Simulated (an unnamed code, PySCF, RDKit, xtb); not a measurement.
**Isomers of C2H6FSc, a sample narrowed down**

Which of a sample of isomers of C2H6FSc is the most stable in the gas at 298.15 K, and what are its properties? The sample is small against all isomers, and the most stable one of this formula need not be in it. One structure proposed beforehand is put among the starts (marked given), to see whether the search confirms or beats it.

Plan: many cheap relaxations first (GFN2-xTB), then density-functional screening, relaxation at PBE0-D4/def2-SVP, vibrations and a final energy. The numbers are computed, not measured.

1 further run of the same task is left out (set aside as unsound or not needed).

## Step 1: Candidates

Isomers were drawn by moving bonds and hydrogen atoms under normal valences; this is a sample, not all of them. O–O, O–halogen and N–halogen bonds and N–N–N chains are not drawn. That gives 1 candidate.

| label | SMILES | spin |
| --- | --- | --- |
| c243 | [CH3][Sc]([CH3])[F] | singlet |

Candidates are built by distance geometry, with a force field where one applies, in up to four conformers (letters a to d). 6 more come from a given structure, shaken or with two atoms exchanged.

## Step 2: First filter: tight binding

All 10 starts are relaxed the same way. One of them, c778 (given structure shaken), in full:

Input file start.xyz:

```xyz
10
c778
C     -0.573553     2.455411    -1.138667
C      1.042255    -0.886661     0.966609
F     -0.652059    -0.758229    -1.301140
Sc    -0.204643    -0.675394    -0.183987
H     -1.184406     2.119913    -1.659435
H     -0.820663     3.207668    -0.754516
H     -2.200109     1.570026    -0.645261
H      0.891772    -2.369812     1.117393
H      1.426052    -1.296663     1.811918
H      2.649110    -1.700967     0.697972
```

Run with:

```bash
$ xtb start.xyz --gfn 2 --opt
```

The program printed (excerpt; [...] marks lines left out):

```text
* xtb version 6.7.1
[...]
          :  # basis functions                  28          :
[...]
          :  # electrons                        24          :
[...]
          :  Hamiltonian                  GFN2-xTB          :
[...]
          :  net charge                          0          :
          :  unpaired electrons                  0          :
[...]
   *** convergence criteria satisfied after 28 iterations ***
[...]
   *** GEOMETRY OPTIMIZATION CONVERGED AFTER 44 ITERATIONS ***
[...]
   *** convergence criteria satisfied after 3 iterations ***
[...]
         ::                     SUMMARY                     ::
         :::::::::::::::::::::::::::::::::::::::::::::::::::::
         :: total energy             -13.125047407253 Eh    ::
         :: gradient norm              0.000341573052 Eh/a0 ::
         :: HOMO-LUMO gap              1.615772759217 eV    ::
         ::.................................................::
         :: SCC energy               -13.230959115980 Eh    ::
         :: -> isotropic ES            0.078016923839 Eh    ::
         :: -> anisotropic ES         -0.000315178935 Eh    ::
         :: -> anisotropic XC         -0.027009755285 Eh    ::
         :: -> dispersion             -0.003626760683 Eh    ::
         :: repulsion energy           0.105911708727 Eh    ::
         :: add. restraining           0.000000000000 Eh    ::
         :: total charge              -0.000000000000 e     ::
         :::::::::::::::::::::::::::::::::::::::::::::::::::::
[...]
        12        2.0000           -0.3517083              -9.5705 (HOMO)
        13                         -0.2923297              -7.9547 (LUMO)
[...]
     #   Z          covCN         q      C6AA      α(0)
     1   6          3.549    -0.278    27.461     7.662
     2   6          3.549    -0.278    27.461     7.662
     3   9          0.644    -0.508    14.988     4.569
     4  21          2.210     0.713   197.081    31.348
     5   1          0.923     0.068     2.111     2.272
     6   1          0.923     0.043     2.408     2.427
     7   1          0.922     0.065     2.144     2.290
     8   1          0.922     0.067     2.120     2.277
     9   1          0.923     0.043     2.408     2.427
    10   1          0.922     0.066     2.135     2.285
[...]
     #   Z sym  total        # sym  WBO       # sym  WBO       # sym  WBO
 ---------------------------------------------------------------------------
     1   6      3.820 --     6      0.951     7      0.913     5      0.912
                             4      0.876     2      0.123
     2   6      3.820 --     9      0.951    10      0.912     8      0.912
                             4      0.876     1      0.123
     3   9      0.863 --     4      0.772
     4  21      2.916 --     2      0.876     1      0.876     3      0.772
     5   1      0.994 --     1      0.912
     6   1      0.998 --     1      0.951
     7   1      0.994 --     1      0.913
     8   1      0.994 --     2      0.912
     9   1      0.998 --     2      0.951
    10   1      0.994 --     2      0.912
 ---------------------------------------------------------------------------
[...]
molecular dipole:
                 x           y           z       tot (Debye)
 q only:        0.466       0.934       1.066
   full:        0.403       0.807       0.920       3.274
molecular quadrupole (traceless):
[...]
          | TOTAL ENERGY              -13.125047407253 Eh   |
          | GRADIENT NORM               0.000341573052 Eh/α |
          | HOMO-LUMO GAP               1.615772759217 eV   |
           -------------------------------------------------
[...]
```

## Step 3: What the search left

10 of the 10 relaxations converged; 5 ended on a minimum already found. 5 distinct structures remain:

| label | start | SMILES after | spin | energy (kcal/mol) |
| --- | --- | --- | --- | --- |
| c740 | altered | [CH3][CH2][ScH][F] ‡ | singlet | 0.0 |
| c652 | altered | [CH3][Sc]([CH3])[F] | singlet | 41.0 |
| c243d | drawn | [CH3][Sc]([CH3])[F] | singlet | 41.4 |
| c407 | altered | [CH3][C]([F])[ScH3] ‡ | singlet | 48.7 |
| c399 | altered | [CH3][C]1[F][ScH3]1 ‡ | triplet | 81.2 |

‡ marks the bonded skeleton alone, with all bonds drawn single: no Lewis structure was assigned that passes a check against the bond lengths.

GFN2-xTB has no spin polarisation, so it can't rank spin states and is rough for open shells.

## Step 4: Single points on the low minima

A choice of the minima (the low ones first, few conformers of a pattern, up to a cap) and the lowest that fell apart get a single point at r2SCAN-D4/def2-SVP on the tight-binding geometry, and one at HF/STO-3G for comparison. The lowest singlets are also tried as triplets at the same geometry (label ending in t). The first, c652:

Input file input.yaml:

```yaml
crystal:
  periodic: [false, false, false]
  atoms:
    - symbol: C
      position_ang: [-1.488214, 1.768830, -0.682890]
    - symbol: C
      position_ang: [1.225069, -1.441604, 1.077931]
    - symbol: F
      position_ang: [-1.219540, -1.416583, -1.010870]
    - symbol: Sc
      position_ang: [-0.341256, -0.143625, -0.040158]
    - symbol: H
      position_ang: [-1.483082, 1.825609, -1.789451]
    - symbol: H
      position_ang: [-1.233981, 2.783607, -0.347502]
    - symbol: H
      position_ang: [-2.560220, 1.647959, -0.430550]
    - symbol: H
      position_ang: [0.691849, -2.273126, 1.579100]
    - symbol: H
      position_ang: [1.917513, -1.052397, 1.836919]
    - symbol: H
      position_ang: [1.873820, -1.951617, 0.339224]
basis:
  gaussian: {orbitals: def2-SVP}
magnetization: {spin_polarized: false, initial_magnetization: 0}
hamiltonian: {xc: {name: r2SCAN}, dispersion: d4}
scf: {lower_state_search: off}
output: {orbitals: {seedname: orbitals}}
```

Run with:

```bash
$ dft run input.yaml --threads 2 --pin off --max-ram 5220MiB --events-out events.jsonl --progress --plain --runs-dir runs
```

The program printed (excerpt; [...] marks lines left out):

```text
Warning: RAYON_NUM_THREADS=2 ignored (pool sized by the plan → 2); use --threads N
Functional definition: r2SCAN
  name "r2SCAN"
[...]
1194 factors; their error is unknown
[...]
mean field -25580.27953379 eV, -940.0579339304 hartree, gradient 2.5e-6 eV, S^2 0.000000; 0 other end points of the search recorded, 0 dependent functions left out
reference -25580.27957903 eV, -940.0579355932 hartree; 24, 24 occupied and 79, 79 virtual orbitals, 1194 factors
Total energy: -25580.31326862 eV, -940.0591736627 hartree
Checks for a lower state left out: stability, starts, cluster_reference, orbital_swaps, neighbouring_geometries, increment
```

Wall time 2.2 s (2 threads of Arm Neoverse V1, shared host).

Relative energies in kcal/mol, each column from its lowest structure that stays in one piece:

| label | SMILES | spin | GFN2-xTB | HF/STO-3G | r2SCAN-D4/def2-SVP |
| --- | --- | --- | --- | --- | --- |
| c652 | [CH3][Sc]([CH3])[F] | singlet | 41.0 | 0.0 | 0.0 |
| c243d | [CH3][Sc]([CH3])[F] | singlet | 41.4 | 0.3 | 0.2 |
| c740 | [CH3][CH2][ScH][F] ‡ | singlet | 0.0 | 5.2 | 8.0 |
| c652t | [CH3][Sc]([CH3])[F] | triplet | – | – | 49.5 |
| c740t | [CH3][CH2][ScH][F] ‡ | triplet | – | – | 60.1 |
| c407 | [CH3][C]([F])[ScH3] ‡ | singlet | 48.7 | 129.1 | 129.8 |

‡ marks the bonded skeleton alone, with all bonds drawn single: no Lewis structure was assigned that passes a check against the bond lengths.

## Step 5: Third filter: density-functional geometries

3 candidates are relaxed at PBE0-D4/def2-SVP (chosen among the lowest in one piece). The first, c652:

Input file input.yaml:

```yaml
crystal:
  periodic: [false, false, false]
  atoms:
    - {symbol: C, position_ang: [-1.488214, 1.768830, -0.682890]}
    - {symbol: C, position_ang: [1.225069, -1.441604, 1.077931]}
    - {symbol: F, position_ang: [-1.219540, -1.416583, -1.010870]}
    - {symbol: Sc, position_ang: [-0.341256, -0.143625, -0.040158]}
    - {symbol: H, position_ang: [-1.483082, 1.825609, -1.789451]}
    - {symbol: H, position_ang: [-1.233981, 2.783607, -0.347502]}
    - {symbol: H, position_ang: [-2.560220, 1.647959, -0.430550]}
    - {symbol: H, position_ang: [0.691849, -2.273126, 1.579100]}
    - {symbol: H, position_ang: [1.917513, -1.052397, 1.836919]}
    - {symbol: H, position_ang: [1.873820, -1.951617, 0.339224]}
basis:
  gaussian:
    orbitals: def2-SVP
hamiltonian:
  xc: {name: PBE0}
  dispersion: d4
scf:
  lower_state_search: "off"
relax:
  f_tol: 0.003
```

Run with:

```bash
$ dft run input.yaml --threads 2 --pin off --max-ram 5220MiB --events-out events.jsonl --progress --plain --runs-dir runs
```

The program printed (excerpt; [...] marks lines left out):

```text
Warning: RAYON_NUM_THREADS=2 ignored (pool sized by the plan → 2); use --threads N
[...]
Functional definition: PBE0
  name "PBE0"
[...]
1179 factors; integrals over basis functions are off by at most 4.1e-4 eV
[...]
mean field -25573.07241270 eV, -939.7930771157 hartree, gradient 6.3e-6 eV, S^2 0.000000; 0 other end points of the search recorded, 0 dependent functions left out
[...]
reference -25573.07249468 eV, -939.7930801282 hartree; 24, 24 occupied and 79, 79 virtual orbitals, 1179 factors
relax step   1: F+E_penalty+E_count = -25573.18645682 eV  Δ(F+E_penalty+E_count) = +0.000e0 eV  max|allowed force component| = 1.175e0 eV/Å  Δτ_max = 0.0000 Å  (16 SCF iters, accepted)
[...]
relax step   5: F+E_penalty+E_count = -25573.77934033 eV  Δ(F+E_penalty+E_count) = -5.292e-2 eV  max|allowed force component| = 1.438e-1 eV/Å  Δτ_max = 0.2000 Å  (20 SCF iters, accepted)
[...]
Atom 1 at     0.991644    -1.139547     0.899857 Å, force    -0.000531     0.000402    -0.000428 eV/Å
Atom 2 at    -1.605775    -1.872716    -1.245665 Å, force    -0.000844    -0.000576    -0.000417 eV/Å
Atom 3 at    -0.513537    -0.580342    -0.571007 Å, force     0.002004     0.000557     0.001444 eV/Å
Atom 4 at    -1.232205     1.953522    -1.533462 Å, force    -0.000377     0.000558    -0.000288 eV/Å
Atom 5 at    -0.599175     2.111113     0.124226 Å, force     0.000042    -0.000529    -0.000178 eV/Å
Atom 6 at    -2.261236     1.538896    -0.156921 Å, force    -0.000456     0.000554    -0.000185 eV/Å
Atom 7 at     0.596467    -1.867934     1.632310 Å, force     0.000073    -0.000356     0.000152 eV/Å
Atom 8 at     1.345290    -0.260037     1.469686 Å, force    -0.000224    -0.000065    -0.000250 eV/Å
Atom 9 at     1.883493    -1.613894     0.446685 Å, force     0.000347    -0.000256     0.000031 eV/Å
Dipole moment:     0.278515     0.120767    -0.209187 e Å
Checks for a lower state left out: stability, starts, cluster_reference, orbital_swaps, neighbouring_geometries, increment
```

Run time: 47 s. Hardware: 2 threads of Arm Neoverse V1, shared host.

Energy change by step (eV): 0.0000, -0.3453, -0.4596, -0.5400, -0.5929, -0.6178, -0.6252, -0.6258, -0.6267, -0.6271, -0.6260, -0.6279, -0.6263, -0.6284, -0.6284, -0.6284, -0.6285, -0.6285, -0.6285.

After the run. Bond lengths: C1–Sc4 2.177 Å, C2–Sc4 2.178 Å, F3–Sc4 1.822 Å, C1–H5 1.107 Å, C1–H6 1.106 Å, C1–H7 1.106 Å, C2–H8 1.106 Å, C2–H9 1.106 Å, C2–H10 1.107 Å. Some angles: C1–Sc4–C2 117.2°, C1–Sc4–F3 118.8°, C2–Sc4–F3 118.8°, Sc4–C1–H5 113.2°, Sc4–C1–H6 111.6°, Sc4–C1–H7 111.3°, Sc4–C2–H8 111.7°, Sc4–C2–H9 111.4°, Sc4–C2–H10 113.0°, H5–C1–H6 107.2°.

## Step 6: After refinement

| label | spin | r2SCAN-D4/def2-SVP (kcal/mol) | PBE0-D4/def2-SVP, relaxed (kcal/mol) | time | note |
| --- | --- | --- | --- | --- | --- |
| c243d | singlet | 0.2 | 0.0 | 98 s | same minimum as c652 |
| c652 | singlet | 0.0 | 0.0 | 47 s |  |
| c740 | singlet | 8.0 | 12.0 | 60 s |  |

c243d: Bond lengths: C1–Sc4 2.177 Å, C2–Sc4 2.177 Å, F3–Sc4 1.821 Å, C1–H5 1.108 Å, C1–H6 1.106 Å, C1–H7 1.105 Å, C2–H8 1.105 Å, C2–H9 1.108 Å, C2–H10 1.106 Å. Some angles: C1–Sc4–C2 116.0°, C1–Sc4–F3 118.9°, C2–Sc4–F3 118.6°, Sc4–C1–H5 112.7°, Sc4–C1–H6 110.5°, Sc4–C1–H7 112.8°, Sc4–C2–H8 114.7°, Sc4–C2–H9 109.5°, Sc4–C2–H10 111.8°, H5–C1–H6 106.7°.

c652: Bond lengths: C1–Sc4 2.177 Å, C2–Sc4 2.178 Å, F3–Sc4 1.822 Å, C1–H5 1.107 Å, C1–H6 1.106 Å, C1–H7 1.106 Å, C2–H8 1.106 Å, C2–H9 1.106 Å, C2–H10 1.107 Å. Some angles: C1–Sc4–C2 117.2°, C1–Sc4–F3 118.8°, C2–Sc4–F3 118.8°, Sc4–C1–H5 113.2°, Sc4–C1–H6 111.6°, Sc4–C1–H7 111.3°, Sc4–C2–H8 111.7°, Sc4–C2–H9 111.4°, Sc4–C2–H10 113.0°, H5–C1–H6 107.2°.

c740: Bond lengths: C1–C2 1.523 Å, C2–Sc4 2.149 Å, F3–Sc4 1.814 Å, C1–H5 1.105 Å, C1–H6 1.103 Å, C1–H7 1.102 Å, C2–H8 1.114 Å, Sc4–H9 1.835 Å, C2–H10 1.112 Å. Some angles: C1–C2–Sc4 123.2°, C2–Sc4–F3 117.0°, C1–C2–H8 110.9°, C1–C2–H10 111.1°, Sc4–C2–H8 99.9°, Sc4–C2–H10 105.6°, C2–C1–H5 113.3°, C2–C1–H6 111.7°, C2–C1–H7 111.7°, C2–Sc4–H9 114.1°.

## Step 7: Vibrations and thermal terms

The lowest few in one piece go on as finalists. Harmonic vibrations at PBE0-D4/def2-SVP test each finalist and give the zero-point energy and the thermal terms. The first, c652:

Input file input.yaml:

```yaml
crystal:
  periodic: [false, false, false]
  atoms:
    - {symbol: C, position_ang: [-1.223008, 1.477993, -0.533956]}
    - {symbol: C, position_ang: [0.991644, -1.139547, 0.899857]}
    - {symbol: F, position_ang: [-1.605775, -1.872716, -1.245665]}
    - {symbol: Sc, position_ang: [-0.513537, -0.580342, -0.571007]}
    - {symbol: H, position_ang: [-1.232205, 1.953522, -1.533462]}
    - {symbol: H, position_ang: [-0.599175, 2.111113, 0.124226]}
    - {symbol: H, position_ang: [-2.261236, 1.538896, -0.156921]}
    - {symbol: H, position_ang: [0.596467, -1.867934, 1.632310]}
    - {symbol: H, position_ang: [1.345290, -0.260037, 1.469686]}
    - {symbol: H, position_ang: [1.883493, -1.613894, 0.446685]}
basis:
  gaussian: {orbitals: def2-SVP}
hamiltonian: {xc: {name: PBE0}, dispersion: d4}
scf: {lower_state_search: "off"}
phonons: {}
```

Run with:

```bash
$ dft run input.yaml --threads 2 --pin off --max-ram 5220MiB --events-out events.jsonl --progress --plain --runs-dir runs
```

The program printed (excerpt; [...] marks lines left out):

```text
Warning: RAYON_NUM_THREADS=2 ignored (pool sized by the plan → 2); use --threads N
[... 2 set-up lines as earlier in the session ...]
[...]
1182 factors; integrals over basis functions are off by at most 3.5e-4 eV
[...]
mean field -25573.69463389 eV, -939.8159433225 hartree, gradient 2.6e-6 eV, S^2 0.000000; 0 other end points of the search recorded, 0 dependent functions left out
[...]
reference -25573.69471481 eV, -939.8159462963 hartree; 24, 24 occupied and 79, 79 virtual orbitals, 1182 factors
[...]
1182 factors; integrals over basis functions are off by at most 3.5e-4 eV
mean field -25573.69448458 eV, -939.8159378357 hartree, gradient 7.5e-7 eV, S^2 0.000000; 0 other end points of the search recorded, 0 dependent functions left out
[...]
reference -25573.69456549 eV, -939.8159408089 hartree; 24, 24 occupied and 79, 79 virtual orbitals, 1182 factors
[...]
1182 factors; integrals over basis functions are off by at most 3.5e-4 eV
[...]
WARN: phonons: modes at or below zero, which the zero-point energy, F, S and C_V leave out: 1, the lowest at -12.73 cm⁻¹. A minimum has none, and a first-order saddle one
[...]
Atom 2 at    -1.605775    -1.872716    -1.245665 Å, force    -0.000818    -0.000527    -0.000378 eV/Å
Atom 3 at    -0.513537    -0.580342    -0.571007 Å, force     0.001979     0.000496     0.001394 eV/Å
Atom 4 at    -1.232205     1.953522    -1.533462 Å, force    -0.000379     0.000559    -0.000315 eV/Å
Atom 5 at    -0.599175     2.111113     0.124226 Å, force     0.000034    -0.000538    -0.000185 eV/Å
Atom 6 at    -2.261236     1.538896    -0.156921 Å, force    -0.000439     0.000525    -0.000194 eV/Å
Atom 7 at     0.596467    -1.867934     1.632310 Å, force     0.000048    -0.000364     0.000136 eV/Å
Atom 8 at     1.345290    -0.260037     1.469686 Å, force    -0.000224    -0.000059    -0.000245 eV/Å
Atom 9 at     1.883493    -1.613894     0.446685 Å, force     0.000358    -0.000266     0.000009 eV/Å
Dipole moment:     0.278515     0.120767    -0.209188 e Å
Vibrations: -12.73 21.55 50.27 127.66 148.48 366.75 403.56 406.37 470.40 517.83 542.14 741.11 1139.56 1145.93 1396.63 1400.40 1402.34 1404.62 3007.70 3009.22 3101.91 3103.13 3112.65 3115.07 cm⁻¹, zero-point energy 1.868149 eV
Checks for a lower state left out: stability, starts, cluster_reference, orbital_swaps, neighbouring_geometries, increment
```

Run time: 2.2 min. Hardware: 2 threads of Arm Neoverse V1, shared host.

## Step 8: Zero-point energy and free-energy terms

At 298.15 K and 1 atm, ideal gas, rigid rotor and harmonic oscillator:

| label | SMILES | spin | point group | lowest mode (cm⁻¹) | zero-point (kcal/mol) | G − E (kcal/mol) |
| --- | --- | --- | --- | --- | --- | --- |
| c652 | [CH3][Sc]([CH3])[F] | singlet | C1 | 13i | 43.1 | 22.2 |
| c740 | [CH3][CH2][ScH][F] ‡ | singlet | C1 | 25 | 43.5 | 22.4 |

Chiral structures get −RT ln 2 for their mirror image.

‡ marks the bonded skeleton alone, with all bonds drawn single: no Lewis structure was assigned that passes a check against the bond lengths.

c652 keeps an imaginary mode, a small one that points to a nearly free motion; the harmonic terms are rough for it.

## Step 9: Last filter: a higher level

Single points at CCSD(T)/def2-SVP + MP2/def2-TZVPP - MP2/def2-SVP on the refined geometries decide the order.

c652, CCSD(T)/def2-SVP:

input.yaml, as its differences from that of step 7:

```diff
@@ -14,5 +14,6 @@
 basis:
-  gaussian: {orbitals: def2-SVP}
-hamiltonian: {xc: {name: PBE0}, dispersion: d4}
-scf: {lower_state_search: "off"}
-phonons: {}
+  gaussian:
+    orbitals: def2-SVP
+correlation:
+  method: ccsd_t
+  frozen_orbitals: {H: 0, Sc: 5, F: 1, C: 1}
```

Run with:

```bash
$ dft run input.yaml --threads 2 --pin off --max-ram 5220MiB --events-out events.jsonl --progress --plain --runs-dir runs
```

The program printed (excerpt; [...] marks lines left out):

```text
Warning: RAYON_NUM_THREADS=2 ignored (pool sized by the plan → 2); use --threads N
Functional definition: HF
  name "HF"
[...]
1082 factors; integrals over basis functions are off by at most 1.1e-3 eV
[...]
mean field -25531.46604799 eV, -938.2640714142 hartree, gradient 2.9e-6 eV, S^2 0.000000; 0 other end points of the search recorded, 0 dependent functions left out
8 core orbitals not correlated: weight in the atoms' cores, before any rotation towards them, 1.000 or more for the frozen orbitals, at most 0.000 for the correlated occupied ones
reference -25531.46604799 eV, -938.2640714142 hartree; 16, 16 occupied and 79, 79 virtual orbitals, 1082 factors
second order -19.05847538 eV of doubles, -0.00000000 eV of singles
cycle   1  -19.79401442 eV  change   -7.4e-1 eV  update   1.1e-1
[...]
cycle  10  -20.36013214 eV  change   -7.9e-6 eV  update   2.8e-5
perturbative correction -0.50811097 eV, -0.0186727337 hartree
Total energy: -25552.33429109 eV, -939.0309652035 hartree
```

Run time: 11 s. Hardware: 2 threads of Arm Neoverse V1, shared host.

## Step 10: c652 at MP2/def2-TZVPP

input.yaml, as its differences from that of step 9:

```diff
@@ -15,5 +15,5 @@
   gaussian:
-    orbitals: def2-SVP
+    orbitals: def2-TZVPP
 correlation:
-  method: ccsd_t
+  method: mp2
   frozen_orbitals: {H: 0, Sc: 5, F: 1, C: 1}
```

Run with:

```bash
$ dft run input.yaml --threads 2 --pin off --max-ram 5220MiB --events-out events.jsonl --progress --plain --runs-dir runs
```

The program printed:

```text
Warning: RAYON_NUM_THREADS=2 ignored (pool sized by the plan → 2); use --threads N
[... 2 set-up lines as earlier in the session ...]
  exchange = exact_x
  correlation = 0
1457 factors; integrals over basis functions are off by at most 1.2e-3 eV
mean field evaluation 1: about -25534.0216 eV, gradient 5.3e1 eV
mean field evaluation 2: about -25534.0946 eV, gradient 5.3e1 eV
mean field evaluation 4: about -25539.9650 eV, gradient 4.4e0 eV
mean field evaluation 8: about -25540.0686 eV, gradient 5.2e-1 eV
mean field evaluation 16: about -25540.0713 eV, gradient 1.7e-6 eV
mean field -25540.07132666 eV, -938.5803095727 hartree, gradient 1.7e-6 eV, S^2 0.000000; 0 other end points of the search recorded, 0 dependent functions left out
8 core orbitals not correlated: weight in the atoms' cores, before any rotation towards them, 1.000 or more for the frozen orbitals, at most 0.000 for the correlated occupied ones
reference -25540.07132666 eV, -938.5803095727 hartree; 16, 16 occupied and 217, 217 virtual orbitals, 1457 factors
second order -24.91202448 eV of doubles, -0.00000000 eV of singles
Total energy: -25564.98335114 eV, -939.4958095864 hartree
```

Wall time 5.4 s (2 threads of Arm Neoverse V1, shared host); peak memory 0.56 GiB.

[end of part 1 of 2]
